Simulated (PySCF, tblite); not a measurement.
# C6H11N: Lewis adducts, NMR shifts, part 2 of 4

tblite 0.8.0 and PySCF 2.14.0. Atoms count from 0. The steps go on from the part before.

## 9. Single point (C₆H₁₂N−): wB97X-D3(BJ)/ma-def2-SVP

Geometry: PBE0-D3(BJ)/ma-def2-SVP.

What the job is given:

```
{"job": {"kind": "sp", "xc": "wB97X", "basis": "ma-def2-SVP", "d3": "d3bj", "grid": 2}, "charge": -1, "multiplicity": 1}
C      2.052996     0.644426     0.124144
C      0.594208     0.467985    -0.268078
C     -0.321023     0.449662     0.955148
C     -1.765649     0.139637     0.576780
C     -1.809930    -1.114647    -0.325299
N     -1.002667    -1.034718    -1.477042
C      0.334682    -0.822270    -1.094069
H      2.705515     0.680175    -0.766150
H      2.220158     1.571746     0.702496
H      2.394051    -0.201667     0.747104
H      0.291130     1.312694    -0.915658
H     -0.239540     1.398473     1.523359
H      0.039875    -0.349579     1.635210
H     -2.378636    -0.000957     1.492325
H     -2.195196     0.988881     0.013655
H     -2.868806    -1.311607    -0.597370
H      0.752771    -1.661444    -0.432183
H      1.001817    -0.794323    -1.983524
H     -1.515242    -1.976350     0.371523
```

Output:

```text
coarse grid: 15024 points
cycle   1  E = -290.3963537966  dE =  1.042e+00  |g| = 6.235e-01  |ddm| = 5.187e+00
cycle   2  E = -290.3582672963  dE =  3.809e-02  |g| = 7.961e-01  |ddm| = 3.207e+01
cycle   3  E = -290.5096405806  dE = -1.514e-01  |g| = 5.549e-02  |ddm| = 2.706e+01
cycle   4  E = -290.5105388753  dE = -8.983e-04  |g| = 2.344e-02  |ddm| = 8.142e-01
cycle   5  E = -290.5107049056  dE = -1.660e-04  |g| = 5.675e-03  |ddm| = 4.192e-01
cycle   6  E = -290.5107202671  dE = -1.536e-05  |g| = 1.560e-03  |ddm| = 2.556e-01
cycle   7  E = -290.5107223819  dE = -2.115e-06  |g| = 6.680e-04  |ddm| = 1.306e-01
final grid: 142704 points
cycle   8  E = -290.5412322563  dE = -2.365e-05  |g| = 1.930e-03  |ddm| = 8.709e-02
cycle   9  E = -290.5412331728  dE = -9.166e-07  |g| = 1.193e-03  |ddm| = 5.404e-02
cycle  10  E = -290.5412335431  dE = -3.702e-07  |g| = 2.661e-04  |ddm| = 1.124e-02
cycle  11  E = -290.5412335799  dE = -3.687e-08  |g| = 1.459e-04  |ddm| = 1.826e-02
cycle  12  E = -290.5412335872  dE = -7.310e-09  |g| = 3.377e-05  |ddm| = 4.440e-03
converged SCF energy = -290.5412335872
```

It took 12 s on 1 thread of Arm Neoverse V1, shared host; peak memory 0.95 GiB.

## 10. Single point (C6H12N−): wB97X-D3(BJ)/ma-def2-SVP in acetonitrile

Geometry: PBE0-D3(BJ)/ma-def2-SVP.

Settings changed since step 9:

```diff
@@ -1,2 +1,2 @@
-{"job": {"kind": "sp", "xc": "wB97X", "basis": "ma-def2-SVP", "d3": "d3bj", "grid": 2}, "charge": -1, "multiplicity": 1}
+{"job": {"kind": "sp", "xc": "wB97X", "basis": "ma-def2-SVP", "d3": "d3bj", "grid": 2, "solvent": "acetonitrile"}, "charge": -1, "multiplicity": 1}
 C      2.052996     0.644426     0.124144
```

Output:

```text
final grid: 142704 points
cycle   1  E = -290.6379472559  dE = -5.948e-03  |g| = 5.539e-02  |ddm| = 3.048e+00
cycle   2  E = -290.6386336749  dE = -6.864e-04  |g| = 5.431e-02  |ddm| = 6.192e-01
cycle   3  E = -290.6393546801  dE = -7.210e-04  |g| = 8.721e-03  |ddm| = 2.226e-01
cycle   4  E = -290.6394618152  dE = -1.071e-04  |g| = 4.322e-03  |ddm| = 2.565e-01
cycle   5  E = -290.6394743083  dE = -1.249e-05  |g| = 1.276e-03  |ddm| = 6.909e-02
cycle   6  E = -290.6394766478  dE = -2.339e-06  |g| = 4.139e-04  |ddm| = 3.666e-02
cycle   7  E = -290.6394769751  dE = -3.273e-07  |g| = 1.548e-04  |ddm| = 1.689e-02
cycle   8  E = -290.6394770000  dE = -2.488e-08  |g| = 5.923e-05  |ddm| = 4.347e-03
cycle   9  E = -290.6394770040  dE = -4.010e-09  |g| = 1.440e-05  |ddm| = 2.151e-03
converged SCF energy = -290.6394770040
```

Run time: 15 s. Hardware: 1 thread of Arm Neoverse V1, shared host; peak memory 1.1 GiB.

## 11. Single point (C6H11N): wB97X-D3(BJ)/ma-def2-SVP in acetonitrile

Geometry: PBE0-D3(BJ)/ma-def2-SVP.

What the job is given:

```
{"job": {"kind": "sp", "xc": "wB97X", "basis": "ma-def2-SVP", "d3": "d3bj", "grid": 2, "solvent": "acetonitrile"}, "charge": 0, "multiplicity": 1}
C      2.040257     0.715604     0.067263
C      0.585264     0.418896    -0.256342
C     -0.304393     0.399806     0.982060
C     -1.749531     0.140735     0.581754
C     -1.857937    -0.916679    -0.482459
N     -0.913611    -1.399475    -1.178102
C      0.436092    -0.911147    -0.993147
H      2.664347     0.714399    -0.840344
H      2.151020     1.700054     0.548323
H      2.452753    -0.040224     0.756164
H      0.207728     1.214587    -0.927102
H     -0.217398     1.343673     1.544427
H      0.043697    -0.400946     1.659447
H     -2.365998    -0.160963     1.445246
H     -2.224519     1.061790     0.194572
H     -2.867646    -1.315369    -0.676355
H      0.999312    -1.701326    -0.459955
H      0.905525    -0.849620    -1.989853
```

Output:

```text
final grid: 137336 points
cycle   1  E = -289.9638660491  dE = -1.027e-03  |g| = 2.636e-02  |ddm| = 4.778e-01
cycle   2  E = -289.9639505598  dE = -8.451e-05  |g| = 2.645e-02  |ddm| = 1.337e-01
cycle   3  E = -289.9641066888  dE = -1.561e-04  |g| = 3.995e-03  |ddm| = 3.820e-02
cycle   4  E = -289.9641202620  dE = -1.357e-05  |g| = 1.081e-03  |ddm| = 3.994e-02
cycle   5  E = -289.9641210928  dE = -8.307e-07  |g| = 3.838e-04  |ddm| = 5.216e-03
cycle   6  E = -289.9641211832  dE = -9.042e-08  |g| = 9.057e-05  |ddm| = 2.194e-03
cycle   7  E = -289.9641211901  dE = -6.961e-09  |g| = 3.678e-05  |ddm| = 1.082e-03
converged SCF energy = -289.9641211901
```

Wall time 12 s (1 thread of Arm Neoverse V1, shared host); peak memory 1.1 GiB.

## 12. Single point (H−): wB97X-D3(BJ)/aug-cc-pVQZ in acetonitrile

Geometry: atom.

What the job is given:

```
{"job": {"kind": "sp", "xc": "wB97X", "basis": "aug-cc-pVQZ", "d3": "d3bj", "grid": 2, "solvent": "acetonitrile"}, "charge": -1, "multiplicity": 1}
H      0.000000     0.000000     0.000000
```

Output:

```text
final grid: 5376 points
cycle   1  E = -0.6592606743  dE = -2.477e-02  |g| = 6.439e-02  |ddm| = 5.378e-01
cycle   2  E = -0.6629711551  dE = -3.710e-03  |g| = 2.318e-02  |ddm| = 2.415e-01
cycle   3  E = -0.6637008644  dE = -7.297e-04  |g| = 2.184e-03  |ddm| = 1.383e-01
cycle   4  E = -0.6637092781  dE = -8.414e-06  |g| = 1.083e-04  |ddm| = 1.539e-02
cycle   5  E = -0.6637092823  dE = -4.149e-09  |g| = 1.433e-05  |ddm| = 4.380e-04
converged SCF energy = -0.6637092823
```


## 13. Geometry optimisation with GFN2-xTB

This step treats C7H14N−, `C[C@@H]1CC[C@H](C)[N-]C1`.

What the job is given:

```
{"job": {"kind": "relax", "xc": "GFN2-xTB", "basis": "xTB"}, "charge": -1, "multiplicity": 1}
C      2.056500     0.709500     0.062000
C      0.574500     0.427600    -0.279400
C     -0.286900     0.392200     0.985300
C     -1.752000     0.155400     0.561200
C     -1.861200    -0.920500    -0.471100
N     -0.924600    -1.401200    -1.186900
C      0.436500    -0.905300    -1.004200
H      2.675800     0.723400    -0.835300
H      2.160000     1.693200     0.547100
H      2.443400    -0.042900     0.761500
H      0.200800     1.210600    -0.934000
H     -0.225900     1.337000     1.544300
H      0.032500    -0.398600     1.676000
H     -2.358600    -0.162900     1.436400
H     -2.232000     1.078700     0.195100
H     -2.874000    -1.313500    -0.655400
H      1.000500    -1.695200    -0.457000
H      0.902000    -0.861000    -1.993300
C     -1.720400    -2.257700     0.244500
H     -0.916100    -2.875300    -0.236000
H     -1.453400    -2.092800     1.308100
H     -2.680800    -2.819500     0.192100
```

Output:

```text
step      E/eV     max force
  0    -680.48434   17.417
  1    -683.12263    5.424
  2    -684.15993    3.371
  3    -684.82125    1.993
  4    -685.02479    1.298
  5    -685.24310    1.112
  6    -685.32117    0.952
  7    -685.41332    0.560
  8    -685.43530    0.400
  9    -685.45026    0.364
 10    -685.45941    0.209
 11    -685.46882    0.172
 12    -685.47624    0.233
 13    -685.48310    0.256
 14    -685.48827    0.176
 15    -685.49160    0.131
 16    -685.49387    0.107
 17    -685.49579    0.117
 18    -685.49734    0.072
 19    -685.49848    0.071
 20    -685.49931    0.069
 21    -685.50002    0.080
 22    -685.50076    0.065
 23    -685.50159    0.061
 24    -685.50244    0.073
 25    -685.50319    0.070
 26    -685.50378    0.062
 27    -685.50434    0.057
 28    -685.50499    0.071
 29    -685.50570    0.082
 30    -685.50633    0.061
 31    -685.50684    0.051
 32    -685.50732    0.049
 33    -685.50786    0.074
 34    -685.50846    0.070
 35    -685.50905    0.062
 36    -685.50960    0.052
 37    -685.51016    0.072
 38    -685.51076    0.068
 39    -685.51137    0.058
 40    -685.51190    0.052
 41    -685.51237    0.050
 42    -685.51279    0.055
 43    -685.51315    0.048
 44    -685.51347    0.043
 45    -685.51377    0.039
 46    -685.51406    0.050
 47    -685.51432    0.047
 48    -685.51456    0.055
 49    -685.51484    0.058
 50    -685.51523    0.068
 51    -685.51579    0.090
 52    -685.51654    0.084
 53    -685.51741    0.082
 54    -685.51843    0.111
 55    -685.51971    0.132
 56    -685.52147    0.147
 57    -685.52394    0.158
 58    -685.52135    0.363
 59    -685.52843    0.176
 60    -685.53062    0.117
 61    -685.53389    0.188
 62    -685.53567    0.104
 63    -685.53777    0.086
 64    -685.54090    0.121
 65    -685.54311    0.102
 66    -685.54575    0.150
 67    -685.54755    0.164
 68    -685.54936    0.133
 69    -685.55081    0.087
 70    -685.55219    0.063
 71    -685.55407    0.086
 72    -685.55598    0.088
 73    -685.55787    0.080
 74    -685.55931    0.083
 75    -685.56054    0.074
 76    -685.56151    0.084
 77    -685.56181    0.131
 78    -685.56316    0.088
 79    -685.56389    0.064
 80    -685.56503    0.058
 81    -685.56595    0.061
 82    -685.56688    0.060
 83    -685.56775    0.056
 84    -685.56844    0.047
 85    -685.56920    0.057
 86    -685.57011    0.071
 87    -685.57115    0.072
 88    -685.57221    0.073
 89    -685.57333    0.071
 90    -685.57452    0.079
 91    -685.57564    0.079
 92    -685.57636    0.053
 93    -685.57679    0.066
 94    -685.57715    0.048
 95    -685.57772    0.039
 96    -685.57810    0.044
 97    -685.57847    0.035
 98    -685.57868    0.032
 99    -685.57885    0.025
100    -685.57899    0.022
101    -685.57909    0.024
102    -685.57915    0.017
103    -685.57919    0.011
104    -685.57922    0.011
105    -685.57924    0.008
```

Relaxation path: (not every step is listed)

| step | energy from step 0 (eV) | largest force (eV/Å) |
| --- | --- | --- |
| 0 | 0.0000 | 17.4173 |
| 1 | -2.6383 | 5.4236 |
| 2 | -3.6756 | 3.3711 |
| 3 | -4.3369 | 1.9926 |
| 4 | -4.5405 | 1.2984 |
| 5 | -4.7588 | 1.1125 |
| 6 | -4.8368 | 0.9524 |
| 7 | -4.9290 | 0.5597 |
| 8 | -4.9510 | 0.3997 |
| 17 | -5.0115 | 0.1174 |
| 26 | -5.0194 | 0.0618 |
| 35 | -5.0247 | 0.0620 |
| 44 | -5.0291 | 0.0435 |
| 53 | -5.0331 | 0.0823 |
| 62 | -5.0513 | 0.1043 |
| 71 | -5.0697 | 0.0857 |
| 80 | -5.0807 | 0.0582 |
| 89 | -5.0890 | 0.0705 |
| 98 | -5.0943 | 0.0319 |
| 100 | -5.0947 | 0.0222 |
| 101 | -5.0947 | 0.0244 |
| 102 | -5.0948 | 0.0172 |
| 103 | -5.0949 | 0.0106 |
| 104 | -5.0949 | 0.0114 |
| 105 | -5.0949 | 0.0075 |

Close pairs (by a distance rule), those that changed most:

| bond | before (Å) | after (Å) | change (Å) |
| --- | --- | --- | --- |
| C4–N5 | 1.273 | 1.404 | +0.131 |
| C3–C4 | 1.495 | 1.571 | +0.076 |
| C4–C18 | 1.523 | 1.579 | +0.056 |
| N5–C6 | 1.460 | 1.404 | -0.056 |
| C1–C6 | 1.523 | 1.569 | +0.045 |
| C18–H19 | 1.122 | 1.088 | -0.034 |
| C6–H16 | 1.114 | 1.143 | +0.028 |
| C18–H20 | 1.109 | 1.087 | -0.022 |

The end geometry stands in the next job.

## 14. Vibrational analysis with GFN2-xTB

What the job is given:

```
{"job": {"kind": "ir", "xc": "GFN2-xTB", "basis": "xTB"}, "charge": -1, "multiplicity": 1}
C      2.027616     0.740736     0.160059
C      0.584873     0.494474    -0.268288
C     -0.340312     0.390333     0.939602
C     -1.763335     0.099849     0.480122
C     -1.797572    -1.148611    -0.472669
N     -0.886265    -1.081691    -1.539138
C      0.424752    -0.819570    -1.109832
H      2.674359     0.841046    -0.711626
H      2.116437     1.649225     0.763218
H      2.389242    -0.098428     0.755175
H      0.248498     1.328745    -0.896444
H     -0.307831     1.318526     1.537292
H      0.011004    -0.421104     1.585693
H     -2.422393    -0.046430     1.346760
H     -2.132533     0.961138    -0.085437
H     -2.813893    -1.179210    -0.916068
H      0.910402    -1.632847    -0.470984
H      1.066892    -0.727827    -2.003227
C     -1.715158    -2.437504     0.435861
H     -1.795581    -3.318362    -0.198200
H     -0.761615    -2.477468     0.955224
H     -2.520903    -2.453907     1.173901
```

Output:

```text
mode    cm-1     km/mol
  1     104.4      1.74
  2     160.7      0.62
  3     192.2      0.45
  4     227.4      0.65
  5     255.8      2.84
  6     291.0      1.77
  7     365.1      1.12
  8     396.5     13.27
  9     424.8      1.52
 10     460.7      3.24
 11     493.0      8.89
 12     658.0      1.59
 13     745.4     56.74
 14     796.2     54.75
 15     828.2      7.29
 16     856.5     41.81
 17     917.5     13.91
 18     951.1     38.30
 19     952.5     18.17
 20     975.2     40.66
 21     997.9     14.46
 22    1040.9     27.78
 23    1070.4     35.58
 24    1082.2     52.04
 25    1109.8     60.56
 26    1119.7     68.64
 27    1137.0     82.05
 28    1169.2     53.01
 29    1207.2     25.19
 30    1261.4      2.14
 31    1278.8     11.19
 32    1294.7     22.55
 33    1313.0      6.87
 34    1321.3     33.38
 35    1322.5     28.73
 36    1339.8      2.89
 37    1345.8     46.31
 38    1368.8     10.18
 39    1394.0      0.28
 40    1483.0     35.60
 41    1486.8     11.28
 42    1505.0      3.03
 43    1509.3      9.45
 44    1512.4      3.13
 45    1515.4      0.67
 46    1522.7      1.04
 47    2269.0    410.33
 48    2735.1    255.20
 49    2781.3    251.26
 50    2804.3    213.77
 51    2856.8    160.91
 52    2904.2     66.27
 53    2927.1     99.60
 54    2929.0     74.89
 55    2933.3    199.64
 56    2938.8    176.02
 57    2987.4    103.27
 58    2997.6     68.21
 59    3011.2     92.63
 60    3030.4     64.08
ZPE 507.615  H(298)-E 532.666  G(298)-E 422.725 kJ/mol  S 368.74 J/(mol K)
```

The strongest bands and the atoms that carry them (share of the mass-weighted mode):

| cm⁻¹ | km/mol | atoms |
| --- | --- | --- |
| 2269 | 410.3 | H16 93 % |
| 2735 | 255.2 | H15 93 % |
| 2781 | 251.3 | H11 89 % |
| 2804 | 213.8 | H17 91 % |
| 2857 | 160.9 | H13 90 % |
| 2933 | 199.6 | H21 84 % |
| 2939 | 176.0 | H14 83 % |
| 2987 | 103.3 | H9 63 %, H7 27 % |

## 15. Optimising the geometry at PBE0-D3(BJ)/ma-def2-SVP

This step treats C₇H₁₄N−, `C[C@@H]1CC[C@H](C)[N-]C1`.

Settings changed since step 14:

```diff
@@ -1,2 +1,2 @@
-{"job": {"kind": "ir", "xc": "GFN2-xTB", "basis": "xTB"}, "charge": -1, "multiplicity": 1}
+{"job": {"xc": "PBE0", "basis": "ma-def2-SVP", "d3": "d3bj", "grid": 1, "kind": "geom"}, "charge": -1, "multiplicity": 1}
 C      2.027616     0.740736     0.160059
```

Output:

```text
step   0  E = -329.28430523  max force = 0.014845
step   1  E = -329.28672247  max force = 0.004868
step   2  E = -329.28681841  max force = 0.001362
step   3  E = -329.28682608  max force = 0.000416
optimisation converged
```

Run time: 89 s. Hardware: 1 thread of Arm Neoverse V1, shared host; peak memory 1 GiB.

The steps of the relaxation:

| step | energy from step 0 (eV) | largest force component (eV/Å) |
| --- | --- | --- |
| 0 | 0.0000 | 0.7634 |
| 1 | -0.0658 | 0.2503 |
| 2 | -0.0684 | 0.0700 |
| 3 | -0.0686 | 0.0214 |

Distances of close pairs at the start and the end, largest changes first:

| bond | before (Å) | after (Å) | change (Å) |
| --- | --- | --- | --- |
| C4–C18 | 1.579 | 1.554 | -0.025 |
| C4–N5 | 1.404 | 1.424 | +0.020 |
| C3–C4 | 1.571 | 1.554 | -0.017 |
| C1–C6 | 1.569 | 1.552 | -0.017 |
| C18–H20 | 1.087 | 1.103 | +0.016 |
| C18–H21 | 1.093 | 1.108 | +0.015 |
| C0–H9 | 1.090 | 1.105 | +0.014 |
| C0–H7 | 1.090 | 1.104 | +0.014 |

The final coordinates are the input of the step that follows.

| at the end point | value |
| --- | --- |
| point group (found at 0.08 Å tolerance) | C1 |
| rotational constants (GHz, main isotopes) | 3.440, 1.556, 1.339 |

## 16. Single point (C7H14N−): wB97X-D3(BJ)/ma-def2-SVP

Geometry: PBE0-D3(BJ)/ma-def2-SVP.

What the job is given:

```
{"job": {"kind": "sp", "xc": "wB97X", "basis": "ma-def2-SVP", "d3": "d3bj", "grid": 2}, "charge": -1, "multiplicity": 1}
C      2.013035     0.762659     0.201429
C      0.588188     0.496916    -0.258667
C     -0.386313     0.428739     0.913956
C     -1.794345     0.082449     0.438393
C     -1.796483    -1.178158    -0.470271
N     -0.858271    -1.101082    -1.539094
C      0.445284    -0.811060    -1.081509
H      2.701298     0.849086    -0.657790
H      2.095117     1.691868     0.794886
H      2.379468    -0.067361     0.831687
H      0.263515     1.320198    -0.924297
H     -0.381628     1.377544     1.488119
H     -0.026937    -0.350722     1.615571
H     -2.474360    -0.033334     1.307164
H     -2.179693     0.921981    -0.167305
H     -2.816644    -1.225150    -0.912005
H      0.927501    -1.604432    -0.411953
H      1.137913    -0.739454    -1.948059
C     -1.685570    -2.458291     0.403197
H     -1.797369    -3.339210    -0.248821
H     -0.700828    -2.537903     0.893431
H     -2.459617    -2.504743     1.194631
```

Output:

```text
coarse grid: 17344 points
cycle   1  E = -329.6963574367  dE =  1.152e+00  |g| = 6.411e-01  |ddm| = 6.462e+00
cycle   2  E = -329.6746161518  dE =  2.174e-02  |g| = 7.689e-01  |ddm| = 3.711e+01
cycle   3  E = -329.8149857241  dE = -1.404e-01  |g| = 6.319e-02  |ddm| = 3.065e+01
cycle   4  E = -329.8160374333  dE = -1.052e-03  |g| = 2.660e-02  |ddm| = 8.914e-01
cycle   5  E = -329.8162453934  dE = -2.080e-04  |g| = 5.418e-03  |ddm| = 4.699e-01
cycle   6  E = -329.8162595249  dE = -1.413e-05  |g| = 1.613e-03  |ddm| = 2.436e-01
cycle   7  E = -329.8162615424  dE = -2.018e-06  |g| = 7.147e-04  |ddm| = 1.196e-01
final grid: 164656 points
cycle   8  E = -329.8521175824  dE = -3.022e-05  |g| = 2.296e-03  |ddm| = 1.335e-01
cycle   9  E = -329.8521187944  dE = -1.212e-06  |g| = 1.438e-03  |ddm| = 6.340e-02
cycle  10  E = -329.8521193194  dE = -5.250e-07  |g| = 2.948e-04  |ddm| = 6.869e-03
cycle  11  E = -329.8521193544  dE = -3.494e-08  |g| = 1.493e-04  |ddm| = 1.676e-02
cycle  12  E = -329.8521193608  dE = -6.480e-09  |g| = 3.259e-05  |ddm| = 3.568e-03
converged SCF energy = -329.8521193608
```

Wall time 18 s (1 thread of Arm Neoverse V1, shared host); peak memory 1 GiB.

(Continued in part 3 of 4.)
